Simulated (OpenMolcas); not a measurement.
# Pt³⁺ among point charges: CASSCF and CASPT2 levels and susceptibility

Aim: the splitting of the states of Pt³⁺ in the field of 6 point charges, its lowest levels with spin-orbit coupling and its magnetic susceptibility.

Method: state-averaged CASSCF and CASPT2, spin-orbit coupling by RASSI with atomic mean-field integrals. Code: OpenMolcas 26.06.

## Step 1: The system

| Quantity | Value |
| --- | --- |
| Species | Pt³⁺ (platinum, Z = 78, 75 electrons) |
| Basis | ANO-RCC-VTZP [8s7p5d3f1g], 84 functions |
| Scalar Hamiltonian | DKH2, point nucleus |
| Inactive shells | 1s 2s 2p 3s 3p 3d 4s 4p 4d 4f 5s 5p |
| Active space | 7 electrons in 5 orbitals (5d) |
| Some configurations of this space | 5d⁷ |
| Orbitals | optimised for each spin and parity, averaged over all roots |

Outer shells as boxes (Hund's rule):

5d7
```
5d [↑↓][↑↓][↑ ][↑ ][↑ ]
```

The ion sits among 6 point charges of -1.7 e arranged as a tetragonal octahedron (D4h), 2.08 Å from the ion, with the axial distance 2.163 Å.

Each step is its own input file, run in one work folder so that later steps find the files of earlier ones. Labels, J, g values, rates, χT and fits are worked out afterwards by a script from the matrices that RASSI stores. The input lists half of the charges; inversion (Group=XYZ) makes the rest.

## Step 2: One- and two-electron integrals

a.inp

```
&GATEWAY
Coord
1

Pt 0.0 0.0 0.0
Basis=ANO-RCC-VTZP
Group=XYZ
NoMove
AngMom=0.0 0.0 0.0
AMFI
XField
3 Angstrom 0
2.080000 0.000000 0.000000 -1.700000
0.000000 2.080000 0.000000 -1.700000
0.000000 0.000000 2.163200 -1.700000
&SEWARD
```

Command:

```console
$ OMP_NUM_THREADS=1 MOLCAS_MEM=1689 MOLCAS_PROJECT=a pymolcas a.inp > a.log
```

What it wrote:

```text
Basis set label: PT.ANO-RCC...8S7P5D3F1G.

      Electronic valence basis set:
      ------------------
      Associated Effective Charge  78.000000 au
      Associated Actual Charge     78.000000 au
      Nuclear Model: Point charge

      Shell  nPrim  nBasis  Cartesian Spherical Contaminant
         s      24       8        X
         p      21       7        X
         d      15       5                 X
         f      11       3                 X
         g       4       1                 X
                  Relativistic Douglas-Kroll-Hess integrals:
                    - DKH order of Hamiltonian: 2
                    - DKH order of Properties : 0
                  Atomic mean-field integrals
```

## Step 3: CASSCF: quartets of even parity, 10 roots

a.inp

```
&RASSCF
FileOrb=start.orb
Symmetry=1
Spin=4
nActEl=7 0 0
Inactive=15 19
Ras2=5 0
CIRoot=10 10 1
SDav=10
CIMx=300
Iter=120 100
PrWF=0.3
OrbListing=Nothing
MaxOrb=0
>>> COPY $Project.JobIph JOB001
```

start.orb holds the contracted functions of the basis, ordered by shell, or the orbitals of the step before.

What it wrote, cut to the lines that bear on the results:

```text
[...]
      Number of active orbitals                  5
[...]
      Spin quantum number                      1.5
[...]
      Active orbitals                            5   0
[...]
      Number of CSFs                            10
      Number of root(s) required                10
[...]
      Convergence after 10 iterations
[...]
      Natural orbitals and occupation numbers for root  1
      sym 1:   1.078936   1.921064   1.000000   1.921064   1.078936
      Natural orbitals and occupation numbers for root  2
      sym 1:   1.960900   1.039100   1.000000   1.960900   1.039100
      Natural orbitals and occupation numbers for root  3
      sym 1:   1.960900   1.960900   1.039100   1.039100   1.000000
::    RASSCF root number  1 Total energy: -18401.67453320
::    RASSCF root number  2 Total energy: -18401.67221440
::    RASSCF root number  3 Total energy: -18401.67221440
[...]
::    RASSCF root number  7 Total energy: -18401.61370161
::    RASSCF root number  8 Total energy: -18401.59112607
::    RASSCF root number  9 Total energy: -18401.59112607
::    RASSCF root number 10 Total energy: -18401.58250294
```

## Step 4: Reference wave functions, doublets of even parity, 40 roots

a.inp

```
&RASSCF
FileOrb=start.orb
Symmetry=1
Spin=2
nActEl=7 0 0
Inactive=15 19
Ras2=5 0
CIRoot=40 40 1
SDav=40
CIMx=300
Iter=120 100
PrWF=0.3
OrbListing=Nothing
MaxOrb=0
>>> COPY $Project.JobIph JOB002
```

What it wrote, cut to the lines that bear on the results:

```text
[...]
      Number of active orbitals                  5
[...]
      Spin quantum number                      0.5
[...]
      Active orbitals                            5   0
[...]
      Number of CSFs                            40
      Number of root(s) required                40
[...]
      Convergence after  7 iterations
[...]
      Natural orbitals and occupation numbers for root  1
      sym 1:   1.941447   1.941447   0.139458   1.013238   1.964411
      Natural orbitals and occupation numbers for root  2
      sym 1:   0.175895   1.948729   1.015751   1.948729   1.910895
      Natural orbitals and occupation numbers for root  3
      sym 1:   1.016473   1.937759   1.937759   1.062190   1.045820
::    RASSCF root number  1 Total energy: -18401.62641211
::    RASSCF root number  2 Total energy: -18401.61841133
::    RASSCF root number  3 Total energy: -18401.60303927
[...]
::    RASSCF root number 27 Total energy: -18401.53774599
::    RASSCF root number 28 Total energy: -18401.53758945
::    RASSCF root number 29 Total energy: -18401.50693030
::    RASSCF root number 30 Total energy: -18401.50451010
```

## Step 5: State interaction with spin-orbit coupling

a.inp

```
&RASSI
NrOfJobIphs=2 10 40
1 2 3 4 5 6 7 8 9 10
1 2 3 4 5 6 7 8 9 10 11 12 13 14 15 16 17 18 19 20 21 22 23 24 25 26 27
28 29 30 31 32 33 34 35 36 37 38 39 40
IphNames
JOB001
JOB002
EJob
SpinOrbit
DIPRint=1.0
SOCoupling=1000.0
Subsets=2
Property=9
'ANGMOM' 1 'ANGMOM' 2 'ANGMOM' 3 'MLTPL  1' 1 'MLTPL  1' 2 'MLTPL  1' 3
'AMFI' 1 'AMFI' 2 'AMFI' 3
SOProperty=3
'ANGMOM' 1 'ANGMOM' 2 'ANGMOM' 3
```

Command:

```console
$ OMP_NUM_THREADS=1 MOLCAS_MEM=1689 MOLCAS_PROJECT=a pymolcas a.inp > a.log
```

What it wrote:

```text
SPIN-FREE ENERGIES:
  (Shifted by EMIN (a.u.) =     -18401.6745332037)

 SF State       Relative EMIN(au)   Rel lowest level(eV)    D:o, cm**(-1)      L_eff

     1             0.0000000000        0.0000000000              0.0000         3.0
     2             0.0023188035        0.0630978586            508.9186         3.0
     3             0.0023188035        0.0630978586            508.9186         3.0
     4             0.0271292198        0.7382236779           5954.1755         3.0
     5             0.0294813996        0.8022297528           6470.4193         3.0
     6             0.0294813996        0.8022297528           6470.4193         3.0
    11             0.0481210933        1.3094416565          10561.3592         4.0
    12             0.0561218713        1.5271539171          12317.3270         4.0
     7             0.0608315905        1.6553119058          13350.9909         3.0
    13             0.0714939378        1.9454491567          15691.1057         4.4
    14             0.0740130302        2.0139971519          16243.9825         4.0
    15             0.0740130302        2.0139971519          16243.9825         4.0
    16             0.0768215163        2.0904199533          16860.3740         4.2
    17             0.0768215163        2.0904199533          16860.3740         4.2
    18             0.0795827142        2.1655559737          17466.3869         3.8
     9             0.0834071293        2.2696236112          18305.7490         1.1
     8             0.0834071293        2.2696236112          18305.7490         1.1
    10             0.0920302593        2.5042709312          20198.3072         1.1
    19             0.0926645036        2.5215295979          20337.5078         2.5
    20             0.0949198149        2.5828997449          20832.4914         4.0
    21             0.0957831128        2.6063912778          21021.9634         3.1
    22             0.0957831128        2.6063912778          21021.9634         3.1
    23             0.1089527036        2.9647540994          23912.3545         4.3
    24             0.1089527036        2.9647540994          23912.3545         4.3
    25             0.1090884409        2.9684477006          23942.1454         4.5
    26             0.1107648038        3.0140638588          24310.0645         4.7
    27             0.1128278356        3.0702018142          24762.8476         4.6
    28             0.1128278356        3.0702018142          24762.8476         4.6
    29             0.1174891436        3.1970424668          25785.8865         4.0
    30             0.1195119219        3.2520850672          26229.8350         4.2
    31             0.1296527138        3.5280300722          28455.4816         3.0
    32             0.1296527138        3.5280300722          28455.4816         3.0
    33             0.1324268597        3.6035184279          29064.3362         3.0
    34             0.1335964125        3.6353435818          29321.0234         4.2
    35             0.1335964125        3.6353435818          29321.0234         4.2
    36             0.1362095194        3.7064498430          29894.5341         4.4
    37             0.1367872096        3.7221695947          30021.3224         3.3
    38             0.1369437557        3.7264294299          30055.6803         3.5
    39             0.1676029026        4.5607073198          36784.5853         3.0
    40             0.1700231070        4.6265644347          37315.7587         2.9
Eigenvalues of complex Hamiltonian:
   -----------------------------------
  (Shifted by EMIN (a.u.) =     -18401.6745332037)

 SO State       Relative EMIN(au)   Rel lowest level(eV)    D:o, cm**(-1)     J-value

     1            -0.0397290436        0.0000000000              0.0000         4.0
     2            -0.0397290436        0.0000000000              0.0000         4.0
     3            -0.0353356696        0.1195497972            964.2341         4.1
     4            -0.0353356696        0.1195497972            964.2341         4.1
     5            -0.0347543150        0.1353692597           1091.8267         2.4
     6            -0.0347543150        0.1353692597           1091.8267         2.4
     7            -0.0245122422        0.4140702585           3339.7019         3.0
     8            -0.0245122422        0.4140702585           3339.7019         3.0
     9            -0.0244678931        0.4152770606           3349.4354         3.7
    10            -0.0244678931        0.4152770606           3349.4354         3.7
    11             0.0067878725        1.2657897698          10209.2830         2.6
    12             0.0067878725        1.2657897698          10209.2830         2.6
    13             0.0121131668        1.4106984090          11378.0500         2.2
    14             0.0121131668        1.4106984090          11378.0500         2.2
    15             0.0129266710        1.4328349883          11556.5936         2.6
    16             0.0129266710        1.4328349883          11556.5936         2.6
    17             0.0210102190        1.6527995331          13330.7273         3.0
    18             0.0210102190        1.6527995331          13330.7273         3.0
    19             0.0226099247        1.6963297431          13681.8221         2.2
    20             0.0226099247        1.6963297431          13681.8221         2.2
    21             0.0239916915        1.7339295338          13985.0848         1.9
    22             0.0239916915        1.7339295338          13985.0848         1.9
    23             0.0288495208        1.8661178035          15051.2551         2.3
    24             0.0288495208        1.8661178035          15051.2551         2.3
    25             0.0406043690        2.1859835176          17631.1461         2.0
    26             0.0406043690        2.1859835176          17631.1461         2.0
    27             0.0415491048        2.2116910879          17838.4916         1.7
    28             0.0415491048        2.2116910879          17838.4916         1.7
    29             0.0462094369        2.3385051855          18861.3163         3.0
    30             0.0462094369        2.3385051855          18861.3163         3.0
    31             0.0506665022        2.4597881099          19839.5291         3.5
    32             0.0506665022        2.4597881099          19839.5291         3.5
    33             0.0557111116        2.5970589254          20946.6929         2.5
    34             0.0557111116        2.5970589254          20946.6929         2.5
    35             0.0589680636        2.6856851047          21661.5112         3.3
    36             0.0589680636        2.6856851047          21661.5112         3.3
    37             0.0618051975        2.7628874521          22284.1901         2.4
    38             0.0618051975        2.7628874521          22284.1901         2.4
    39             0.0638122670        2.8175025939          22724.6910         2.2
    40             0.0638122670        2.8175025939          22724.6910         2.2
    41             0.0676422035        2.9217204753          23565.2649         2.6
Weights of the five most important spin-orbit-free states for each spin-orbit state.

 SO State  Total energy (au)           Spin-free states, spin, and weights
 -------------------------------------------------------------------------------------------------------
    1        -0.039729       1 1.5  0.3901    3 1.5  0.2266    2 1.5  0.2266   20 0.5  0.0495    4 1.5  0.0241
    2        -0.039729       1 1.5  0.3901    3 1.5  0.2266    2 1.5  0.2266   20 0.5  0.0495    4 1.5  0.0241
    3        -0.035336       1 1.5  0.2526    3 1.5  0.2012    2 1.5  0.2012    4 1.5  0.1328   12 0.5  0.0449
    4        -0.035336       1 1.5  0.2526    3 1.5  0.2012    2 1.5  0.2012    4 1.5  0.1328   12 0.5  0.0449
    5        -0.034754       2 1.5  0.2498    3 1.5  0.2498    1 1.5  0.1167    5 1.5  0.1127    6 1.5  0.1127
    6        -0.034754       2 1.5  0.2498    3 1.5  0.2498    1 1.5  0.1167    5 1.5  0.1127    6 1.5  0.1127
    7        -0.024512       4 1.5  0.1907    3 1.5  0.1518    2 1.5  0.1518    1 1.5  0.0838    5 1.5  0.0726
    8        -0.024512       4 1.5  0.1907    3 1.5  0.1518    2 1.5  0.1518    1 1.5  0.0838    5 1.5  0.0726
    9        -0.024468       1 1.5  0.1503    2 1.5  0.1362    3 1.5  0.1362    6 1.5  0.1251    5 1.5  0.1251
   10        -0.024468       1 1.5  0.1503    2 1.5  0.1362    3 1.5  0.1362    6 1.5  0.1251    5 1.5  0.1251
   11         0.006788       1 1.5  0.3721    3 1.5  0.2242    2 1.5  0.2242    4 1.5  0.0473    6 1.5  0.0381
   12         0.006788       1 1.5  0.3721    3 1.5  0.2242    2 1.5  0.2242    4 1.5  0.0473    6 1.5  0.0381
```

Time for these steps: 11 s (1 thread, shared host).

States without spin-orbit coupling:

```csv
state,degeneracy,E (cm-1),free-ion L (%)
4A2,1,0,F (97)
4E,2,509,F (98)
4B2,1,5954,F (100)
4E,2,6470,F (100)
2A1,1,10561,G (53)
2B1,1,12317,G (55)
4B1,1,13351,F (100)
2A2,1,15691,G (64)
2E,2,16244,G (70)
2E,2,16860,G (70)
2B2,1,17466,G (86)
4E,2,18306,P (98)
4A2,1,20198,P (97)
2A2,1,20338,P (72)
2A1,1,20832,G (100)
2E,2,21022,P (57)
2E,2,23912,H (64)
2B2,1,23942,H (72)
2A2,1,24310,H (75)
2E,2,24763,H (71)
2A1,1,25786,H (58)
2B1,1,26230,H (63)
2E,2,28455,D (72)
2B2,1,29064,D (71)
```

With spin-orbit coupling:

```tsv
E (cm-1)	Degeneracy	Label	2S+1	g
0.0	2	E1/2	4	3.03 5.76 5.76
964.2	2	E3/2	4	1.83 4.54 4.54
1092	2	E1/2	4	0.19 0.19 8.94
3340	2	E1/2	4	0.28 0.28 6.81
3349	2	E3/2	4	3.54 3.85 3.85
10209	2	E3/2	4	0.58 1.39 1.39
11378	2	E1/2	4	1.54 1.54 3.60
11557	2	E3/2	4	0.32 3.20 3.20
13331	2	E1/2	4	0.69 3.36 3.36
13682	2	E1/2	4	1.38 2.13 2.13
13985	2	E3/2	4	1.96 1.96 2.62
15051	2	E3/2	4	0.16 0.87 0.87
17631	2	E1/2	4	0.44 0.89 0.89
17838	2	E3/2	4	0.68 0.68 1.06
18861	2	E1/2	2	0.14 3.15 3.15
19840	2	E3/2	2	0.10 0.10 4.27
20947	2	E1/2	2	1.17 2.16 2.16
21662	2	E3/2	2	1.36 1.36 1.73
22284	2	E3/2	4	0.33 2.28 2.28
22725	2	E1/2	4	1.13 1.13 1.64
23565	2	E3/2	4	0.36 0.36 1.58
24260	2	E3/2	4	2.80 2.88 2.88
24448	2	E1/2	2	1.09 2.96 2.96
24924	2	E1/2	4	0.59 3.31 3.31
```

The table of states holds 24 of 37 computed; the rest, higher up, is left out. Principal g values are given for doublets only; a zero marks a field direction without first-order Zeeman splitting.

Powder χT (cm³ K/mol): 2.37 at 2 K, 2.38 at 5 K, 2.40 at 10 K, 2.44 at 20 K, 2.55 at 50 K, 2.73 at 100 K, 2.91 at 150 K, 3.09 at 200 K, 3.27 at 250 K, 3.44 at 300 K.

Orbitals of the lowest block (energies include the constant potential of the surroundings):

```csv
shell,space,energy (hartree),mean occupation,⟨r²⟩ (bohr²)
1s,inactive,-2888.9993,2.000,0.000375
2s,inactive,-512.4012,2.000,0.00612
2p,inactive,-446.1673,6.000,0.00512
3s,inactive,-121.8955,2.000,0.0398
3p,inactive,-102.1470,6.000,0.0407
3d,inactive,-79.6408,10.000,0.0340
4s,inactive,-26.5336,2.000,0.195
4p,inactive,-19.9049,6.000,0.220
4d,inactive,-11.4772,10.000,0.253
4f,inactive,-2.1171,14.000,0.317
5s,inactive,-3.1441,2.000,1.04
5p,inactive,-1.2846,6.000,1.36
5d,RAS2,,7.000,2.54
```

## Step 6: CASPT2: IPEA 0.25, imaginary shift 0.1 (closed shells correlated: 5s 5p)

a.inp

```
>>> COPY JOB001 $Project.JobIph
&CASPT2
Multistate=10 1 2 3 4 5 6 7 8 9 10
NoMult
Frozen=14 16
IPEA=0.25
Imaginary=0.1
MaxIter=60
WThr=0.0 0.3 0.05
PrWF=0.5
NoMix
>>> COPY JOB002 $Project.JobIph
&CASPT2
Multistate=40 1 2 3 4 5 6 7 8 9 10 11 12 13 14 15 16 17 18 19 20 21 22
23 24 25 26 27 28 29 30 31 32 33 34 35 36 37 38 39 40
NoMult
Frozen=14 16
IPEA=0.25
Imaginary=0.1
MaxIter=60
WThr=0.0 0.3 0.05
PrWF=0.5
NoMix
```

Command:

```console
$ OMP_NUM_THREADS=1 MOLCAS_MEM=1689 MOLCAS_PROJECT=a pymolcas a.inp > a.log
```

What it wrote, cut to the lines that bear on the results:

```text
[...]
      Active orbitals                            5   0
[...]
      E2 (Variational):          -0.3819820576
      Total energy:          -18402.0565152613
[...]
::    CASPT2 Root  1     Total energy: -18402.05651526
::    CASPT2 Root  2     Total energy: -18402.05419540
[...]
::    CASPT2 Root 27     Total energy: -18401.92982907
::    CASPT2 Root 28     Total energy: -18401.92934624
::    CASPT2 Root 29     Total energy: -18401.91743397
::    CASPT2 Root 30     Total energy: -18401.91464835
```

This run took 7.6 s in all on 1 thread, shared host.

SS-CASPT2: lowest energy less the reference's lowest, -0.3820 hartree; reference weights 0.930 to 0.942.

Spin-free states, with their symmetry labels:

```csv
state,degeneracy,E (cm-1),free-ion L (%)
4A2,1,0,F (97)
4E,2,509,F (98)
4B2,1,6341,F (100)
4E,2,6777,F (100)
2A1,1,9258,G (53)
2B1,1,10943,G (55)
2A2,1,13790,G (64)
4B1,1,13983,F (100)
2E,2,14647,G (70)
4E,2,14877,P (98)
2E,2,14945,G (70)
2B2,1,15478,G (86)
2A2,1,17012,P (72)
4A2,1,17067,P (97)
2E,2,17932,P (57)
2A1,1,18827,G (100)
2E,2,21417,H (64)
2B2,1,21427,H (72)
2A2,1,22307,H (75)
2E,2,22792,H (71)
2A1,1,23111,H (58)
2B1,1,23701,H (63)
2E,2,25399,D (72)
2B2,1,25673,D (71)
```

With spin-orbit coupling:

```tsv
E (cm-1)	Degeneracy	Label	2S+1	g
0	2	E1/2	4	3.06 5.73 5.73
980	2	E3/2	4	1.75 4.54 4.54
1060	2	E1/2	4	0.30 0.30 8.86
3290	2	E1/2	4	0.15 0.15 6.73
3310	2	E3/2	4	3.43 3.85 3.85
10210	2	E3/2	4	1.03 1.03 1.67
10810	2	E1/2	4	1.52 1.52 1.97
11150	2	E3/2	4	0.70 2.40 2.40
12970	2	E1/2	4	0.25 0.25 1.72
13430	2	E3/2	4	1.34 1.34 2.50
13780	2	E1/2	4	1.92 1.92 3.87
14520	2	E3/2	4	0.85 0.90 0.90
15620	2	E1/2	4	0.04 0.04 0.60
15810	2	E3/2	4	0.06 0.59 0.59
18050	2	E1/2	2	0.78 3.23 3.23
18920	2	E3/2	2	0.27 0.27 4.24
19420	2	E3/2	4	1.29 2.63 2.63
19450	2	E1/2	2	1.06 1.98 1.98
20360	2	E3/2	2	0.64 0.64 2.84
20990	2	E1/2	4	0.72 0.72 1.86
21510	2	E3/2	4	0.41 2.94 2.94
22350	2	E1/2	2	1.74 1.74 1.76
22750	2	E3/2	4	0.11 0.11 0.42
23200	2	E1/2	4	0.66 2.45 2.45
```

Powder χT (cm³ K/mol): 2.35 at 2 K, 2.37 at 5 K, 2.38 at 10 K, 2.42 at 20 K, 2.53 at 50 K, 2.71 at 100 K, 2.89 at 150 K, 3.06 at 200 K, 3.24 at 250 K, 3.40 at 300 K.

## Step 7: The methods side by side

A. CASSCF
B. SS-CASPT2, IPEA 0.25, imaginary shift 0.1 (closed shells correlated: 5s 5p)

```csv
method,ground state,first state of that spin (cm-1),first gap with spin-orbit (cm-1),χT at 300 K
A,4A2,4E 508.9,964.2,3.44
B,4A2,4E 509.2,983.1,3.40
```

## Step 8: Summary of results

```
                                            quantity                                                                        value
                                              method  SS-CASPT2, IPEA 0.25, imaginary shift 0.1 (closed shells correlated: 5s 5p)
                              spin-free ground state                                              4A2, 1-fold in its orbital part
first state of the same spin within the active space                                                               4E at 509 cm⁻¹
                                        lowest level                                            2-fold E1/2, g = 3.06, 5.73, 5.73
                                          next level                                                                   983.1 cm⁻¹
                                         χT at 300 K                                                               3.40 cm³ K/mol
                           effective moment at 300 K                                                                      5.22 μB
```

Cost by method:

```csv
method,time of its own steps,time with the reference
A. CASSCF,11 s,11 s
"B. SS-CASPT2, IPEA 0.25, imaginary shift 0.1, +5s 5p",7.6 s,19 s
```

Times are of one thread on a shared host.

The spin-free ground state (4A2) comes to 97 % from free-ion F terms and keeps the highest spin of the shell. χT at 300 K is 3.40, against 1.88 cm³ K/mol for the spin alone, so orbital moment adds to it. An active space of the d shell alone favours high spin; real ions in strong fields can be low spin. The field of point charges can differ much from that of real complexes. With metal d orbitals alone active, the gaps between spin states are rough; where two lie within a few thousand cm-1, their order is open. This is an electrostatic model: the charges have no orbitals.
